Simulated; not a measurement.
# C2H4AlNOS: the cost of one run

Computed with an electronic-structure code. Level: RKS B3LYP-D4/def2-SVP.

## Step 1: The starting structure

SMILES `N=C1O[CH2][AlH][S]1`, 10 atoms, charge 0, spin multiplicity 1.

Atoms are counted from 1 here; the program's logs count them from 0.

Bond lengths: N1–C2 1.270 Å, N1–H7 1.027 Å, C2–O3 1.353 Å, C2–S6 1.859 Å, O3–C4 1.432 Å, C4–Al5 1.987 Å, C4–H8 1.114 Å, C4–H9 1.114 Å, Al5–S6 2.178 Å, Al5–H10 1.589 Å. Angles: C2–N1–H7 111.4°, N1–C2–O3 118.7°, N1–C2–S6 122.7°, O3–C2–S6 118.6°, C2–O3–C4 124.0°, O3–C4–Al5 109.1°, O3–C4–H8 107.7°, O3–C4–H9 107.9°, Al5–C4–H8 113.3°, Al5–C4–H9 112.9°, H8–C4–H9 105.7°, C4–Al5–S6 95.2°, C4–Al5–H10 134.8°, S6–Al5–H10 130.0°, C2–S6–Al5 93.1°.

As a file:

```
N    -0.0781    0.8196    2.4244
C     0.0209    0.5078    1.1970
O    -0.5895   -0.6180    0.7614
C    -0.5198   -1.0968   -0.5860
Al    0.5355    0.1850   -1.6775
S     0.9642    1.5406   -0.0280
H     0.4186    1.6945    2.6309
H    -1.5632   -1.2318   -0.9511
H    -0.0735   -2.1173   -0.5642
H     0.9680    0.2652   -3.2040
```

## Step 2: Relaxation

Input file input.yaml:

```yaml
crystal:
  periodic: [false, false, false]
  atoms:
    - { symbol: "N", position_ang: [-0.078117, 0.819559, 2.424363] }
    - { symbol: C, position_ang: [0.020925, 0.507831, 1.197026] }
    - { symbol: O, position_ang: [-0.589489, -0.617975, 0.761432] }
    - { symbol: C, position_ang: [-0.519759, -1.096798, -0.585962] }
    - { symbol: Al, position_ang: [0.535473, 0.184975, -1.677491] }
    - { symbol: S, position_ang: [0.964175, 1.540589, -0.02804] }
    - { symbol: H, position_ang: [0.418607, 1.694542, 2.630917] }
    - { symbol: H, position_ang: [-1.563187, -1.231798, -0.951141] }
    - { symbol: H, position_ang: [-0.073549, -2.117298, -0.564166] }
    - { symbol: H, position_ang: [0.968021, 0.265175, -3.204038] }
basis:
  gaussian: { orbitals: def2-SVP }
hamiltonian:
  xc: { name: B3LYP }
  dispersion: d4
output:
  forces: true
relax:
  f_tol: 0.003
  max_steps: 120
```

Launch:

```bash
dft run input.yaml --threads 1 --pin off --max-ram 2560MiB --backend cpu --events-out ev --progress --plain --runs-dir out
```

Q: Estimate wall time and peak memory on 1 thread of AMD EPYC 7R43 (Zen 3), shared host.

About 1.7 min, with a peak of 0.27 GiB.
